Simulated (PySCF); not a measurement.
# BSiH4O2F (SMILES OB(F)O[SiH3]) at 6 levels

Aim: a comparison of 6 runs (HF/3-21G, HF/def2-SVP, B3LYP/6-31G*, PBE0/def2-SVP, TPSSh/def2-SVP, TPSS/cc-pVTZ) of BSiH4O2F. 

The results are computed with PySCF 2.14.0.

**1. The system as given**

BSiH4O2F: 9 atoms, total charge 0, spin state singlet. SMILES: `OB(F)O[SiH3]`. Geometry: relaxed at PBE0-D4/def2-TZVP. This is one conformer, not always the lowest.

Bond lengths: O1–B2 1.359 Å, B2–F3 1.334 Å, B2–O4 1.348 Å, O4–Si5 1.655 Å, O1–H6 0.960 Å, Si5–H7 1.480 Å, Si5–H8 1.484 Å, Si5–H9 1.484 Å. Some angles: O1–B2–F3 120.0°, O1–B2–O4 121.1°, F3–B2–O4 118.9°, B2–O4–Si5 131.9°, B2–O1–H6 113.4°, O4–Si5–H7 106.4°, O4–Si5–H8 110.2°, O4–Si5–H9 110.2°, H7–Si5–H8 110.1°, H7–Si5–H9 110.1°.

**2. Energy and forces at HF/3-21G (run 1)**

The input, calc.py:

```python
# OB(F)O[SiH3]
from pyscf import gto

mol = gto.M(
    atom='''
O     -3.050207     1.052011     0.744552
B     -0.747198     2.186602     0.666506
F     -0.524021     4.631341     1.243251
O      1.339627     0.882313     0.011716
Si     1.765382    -2.106856    -0.803134
H     -4.388889     2.172996     1.236070
H      4.501139    -2.407322    -1.305612
H      0.291963    -2.697773    -3.113891
H      0.979256    -3.800239     1.288415
''',
    basis='3-21g',
    unit='bohr',
    spin=0,
    verbose=4,
    max_memory=1860,
)

mf = mol.RHF()
mf.conv_tol = 1e-10
mf.kernel()
if not mf.converged:
    mf = mf.newton().run(mf.mo_coeff, mf.mo_occ)

etot = mf.e_tot
print('E(%s) = %.9f' % ('HF', etot))
grad = mf.nuc_grad_method().kernel()
mf.analyze()
```

Run with:

```sh
$ OMP_NUM_THREADS=1 python calc.py
```

Log:

```text
PySCF version 2.14.0

[... 79 lines left out ...]
One-electron Energy =                -1221.246324097352272
[... 7 lines left out ...]
MO #3   energy= -20.4873056389707  occ= 2
[... 5 lines left out ...]
MO #9   energy= -4.24155037523463  occ= 2
[... 5 lines left out ...]
MO #15  energy= -0.733805463173509 occ= 2
[... 5 lines left out ...]
MO #21  energy= -0.550355775097541 occ= 2
[... 5 lines left out ...]
MO #27  energy= 0.231291800577897  occ= 0
[... 5 lines left out ...]
MO #33  energy= 0.476248899222918  occ= 0
[... 5 lines left out ...]
MO #39  energy= 0.852032968959206  occ= 0
[... 5 lines left out ...]
MO #45  energy= 1.3648048370818    occ= 0
[... 5 lines left out ...]
MO #51  energy= 2.23446320405649   occ= 0
[... 5 lines left out ...]
MO #57  energy= 4.12464601180874   occ= 0
[... 30 lines left out ...]
pop of  3 O 2s            1.54676
pop of  3 O 3s            0.00245
pop of  3 O 2px           1.71532
pop of  3 O 2py           1.60940
pop of  3 O 2pz           1.74786
pop of  3 O 3px           0.00219
pop of  3 O 3py           0.00235
pop of  3 O 3pz           0.00288
pop of  4 Si 1s           1.99999
pop of  4 Si 2s           1.99981
pop of  4 Si 3s           1.00028
pop of  4 Si 4s           0.00634
pop of  4 Si 2px          1.99983
pop of  4 Si 2py          1.99973
pop of  4 Si 2pz          1.99984
pop of  4 Si 3px          0.82618
pop of  4 Si 3py          0.49068
pop of  4 Si 3pz          0.80883
pop of  4 Si 4px          0.01692
pop of  4 Si 4py          0.01286
pop of  4 Si 4pz          0.01746
pop of  5 H 1s            0.66162
pop of  5 H 2s            0.01170
pop of  6 H 1s            1.11583
pop of  6 H 2s            0.00156
pop of  7 H 1s            1.12434
pop of  7 H 2s            0.00212
pop of  8 H 1s            1.12433
pop of  8 H 2s            0.00212
 ** Mulliken atomic charges  **
charge of    0O =     -0.51620
charge of    1B =      0.68312
charge of    2F =     -0.31556
charge of    3O =     -0.62900
charge of    4Si =      0.82124
charge of    5H =      0.32669
charge of    6H =     -0.11739
charge of    7H =     -0.12646
charge of    8H =     -0.12645
Dipole moment(X, Y, Z, Debye): -1.56753, -0.86534,  0.03102
```

Wall time 2 s (1 thread of Intel Xeon at 2.70GHz, shared host); peak memory 0.13 GiB.

**3. Energy and forces at HF/def2-SVP (run 2)**

The input, geometry.xyz:

```xyz
9

O     -1.614100     0.556700     0.394000
B     -0.395400     1.157100     0.352700
F     -0.277300     2.450800     0.657900
O      0.708900     0.466900     0.006200
Si     0.934200    -1.114900    -0.425000
H     -2.322500     1.149900     0.654100
H      2.381900    -1.273900    -0.690900
H      0.154500    -1.427600    -1.647800
H      0.518200    -2.011000     0.681800
```

The input, run.py:

```python
import pyscf.grad
from pyscf import gto

system = gto.Mole()
system.atom = 'geometry.xyz'
system.charge = 0
system.max_memory = 1860
system.basis = 'def2-svp'
system.spin = 0
system.verbose = 4
system.build()

calc0 = system.RHF()
calc0.conv_tol = 1e-10
calc0.kernel()
if not calc0.converged:
    calc0 = calc0.newton().run(calc0.mo_coeff, calc0.mo_occ)

etot = calc0.e_tot
print('E = %.10f Eh' % etot)
grad = calc0.Gradients().kernel()
dip = calc0.dip_moment()
pop, q = calc0.mulliken_pop()
```

Run with:

```sh
$ OMP_NUM_THREADS=1 python run.py
```

Log:

```text
PySCF version 2.14.0

[... 63 lines left out ...]
converged SCF energy = -565.024827332656
[... 12 lines left out ...]
Dipole moment(X, Y, Z, Debye): -1.36920, -0.62786,  0.05912
[... 65 lines left out ...]
pop of  4 Si 3py          0.32525
pop of  4 Si 3pz          0.41803
pop of  4 Si 4px          0.30566
pop of  4 Si 4py          0.10524
pop of  4 Si 4pz          0.28098
pop of  4 Si 3dxy         0.04441
pop of  4 Si 3dyz         0.08233
pop of  4 Si 3dz^2        0.04708
pop of  4 Si 3dxz         0.04341
pop of  4 Si 3dx2-y2      0.09017
pop of  5 H 1s            0.66763
pop of  5 H 2s            0.03997
pop of  5 H 2px           0.03183
pop of  5 H 2py           0.02475
pop of  5 H 2pz           0.01837
pop of  6 H 1s            0.75206
pop of  6 H 2s            0.39810
pop of  6 H 2px           0.00974
pop of  6 H 2py           0.00032
pop of  6 H 2pz           0.00087
pop of  7 H 1s            0.75247
pop of  7 H 2s            0.39743
pop of  7 H 2px           0.00320
pop of  7 H 2py           0.00078
pop of  7 H 2pz           0.00704
pop of  8 H 1s            0.75245
pop of  8 H 2s            0.39741
pop of  8 H 2px           0.00131
pop of  8 H 2py           0.00392
pop of  8 H 2pz           0.00578
 ** Mulliken atomic charges  **
charge of    0O =     -0.31274
charge of    1B =      0.50867
charge of    2F =     -0.26618
charge of    3O =     -0.55556
charge of    4Si =      0.89126
charge of    5H =      0.21744
charge of    6H =     -0.16108
charge of    7H =     -0.16092
charge of    8H =     -0.16088
```

It took 13 s on 1 thread of Intel Xeon at 2.70GHz, shared host; peak memory 0.19 GiB.

Runs 3 to 5 aren't shown in full; the table further down has their settings and results.

**4. Energy and gradient at TPSS/cc-pVTZ (run 6)**

The input, start.xyz:

```xyz
9

O     -1.614100     0.556700     0.394000
B     -0.395400     1.157100     0.352700
F     -0.277300     2.450800     0.657900
O      0.708900     0.466900     0.006200
Si     0.934200    -1.114900    -0.425000
H     -2.322500     1.149900     0.654100
H      2.381900    -1.273900    -0.690900
H      0.154500    -1.427600    -1.647800
H      0.518200    -2.011000     0.681800
```

The input, job.py:

```python
# OB(F)O[SiH3]
from pyscf import gto, dft

mol = gto.M(
    atom='start.xyz',
    max_memory=1860,
    verbose=3,
    spin=0,
    basis='cc-pvtz',
)

mf = dft.RKS(mol)
mf.xc = 'tpss'
mf.conv_tol = 1e-10
mf.grids.level = 5
mf.kernel()
if not mf.converged:
    mf = mf.newton().run(mf.mo_coeff, mf.mo_occ)

e_final = mf.e_tot
print('Final energy', e_final)
grad = mf.nuc_grad_method().kernel()
mf.analyze()
```

Run with:

```sh
$ OMP_NUM_THREADS=1 python job.py
```

Log:

```text
converged SCF energy = -567.415187726387
[... 21 lines left out ...]
MO #12  energy= -0.952320432709767 occ= 2
[... 17 lines left out ...]
MO #30  energy= 0.0606509615182457 occ= 0
[... 17 lines left out ...]
MO #48  energy= 0.453786170942553  occ= 0
[... 17 lines left out ...]
MO #66  energy= 0.865874843621184  occ= 0
[... 17 lines left out ...]
MO #84  energy= 1.32668510180042   occ= 0
[... 17 lines left out ...]
MO #102 energy= 1.88471389829488   occ= 0
[... 17 lines left out ...]
MO #120 energy= 2.7642075237299    occ= 0
[... 17 lines left out ...]
MO #138 energy= 3.68630869211083   occ= 0
[... 17 lines left out ...]
MO #156 energy= 4.17231680040888   occ= 0
[... 17 lines left out ...]
MO #174 energy= 5.4921379596071    occ= 0
[... 17 lines left out ...]
MO #192 energy= 6.87514643221065   occ= 0
[... 17 lines left out ...]
MO #210 energy= 12.4413617609749   occ= 0
[... 10 lines left out ...]
Dipole moment(X, Y, Z, Debye): -1.19560, -0.42579,  0.08211
```

It took 4.6 min on 1 thread of Intel Xeon at 2.70GHz, shared host; peak memory 1.7 GiB.

**5. The series**

```tsv
run	level	integration grid	energy (Eh)	dipole moment (D)	HOMO energy (eV)	LUMO energy (eV)	wall time
1	HF/3-21G	–	-562.292832	1.79	-12.60	4.21	2 s
2	HF/def2-SVP	–	-565.024827	1.51	-12.79	4.04	13 s
3	B3LYP/6-31G* (spherical functions)	5	-567.229818	1.36	-8.73	0.36	27 s
4	PBE0/def2-SVP	5	-566.523871	1.45	-9.11	0.67	40 s
5	TPSSh/def2-SVP	5	-566.956313	1.43	-8.38	0.35	56 s
6	TPSS/cc-pVTZ	5	-567.415188	1.27	-7.89	-0.39	4.6 min
```

**6. Summary of results**

| quantity | value |
| --- | --- |
| run 6: total energy | -567.41519 Eh |
| run 6: dipole moment | 1.27 D |
| run 6: HOMO energy | -7.89 eV |
| run 6: LUMO energy | -0.39 eV |
| run 6: HOMO–LUMO gap | 7.51 eV |
| run 6: largest force on an atom | 0.542 eV/Å |

What this shows: The dipole moment (its size) runs from 1.27 D (TPSS/cc-pVTZ) to 1.79 D (HF/3-21G). The two ends differ in method and basis. The HOMO–LUMO gap runs from 7.51 eV (TPSS/cc-pVTZ) to 16.83 eV (HF/def2-SVP). Totals of different functionals can't be ranked against each other. All runs together took 6.9 min, the longest 4.6 min.
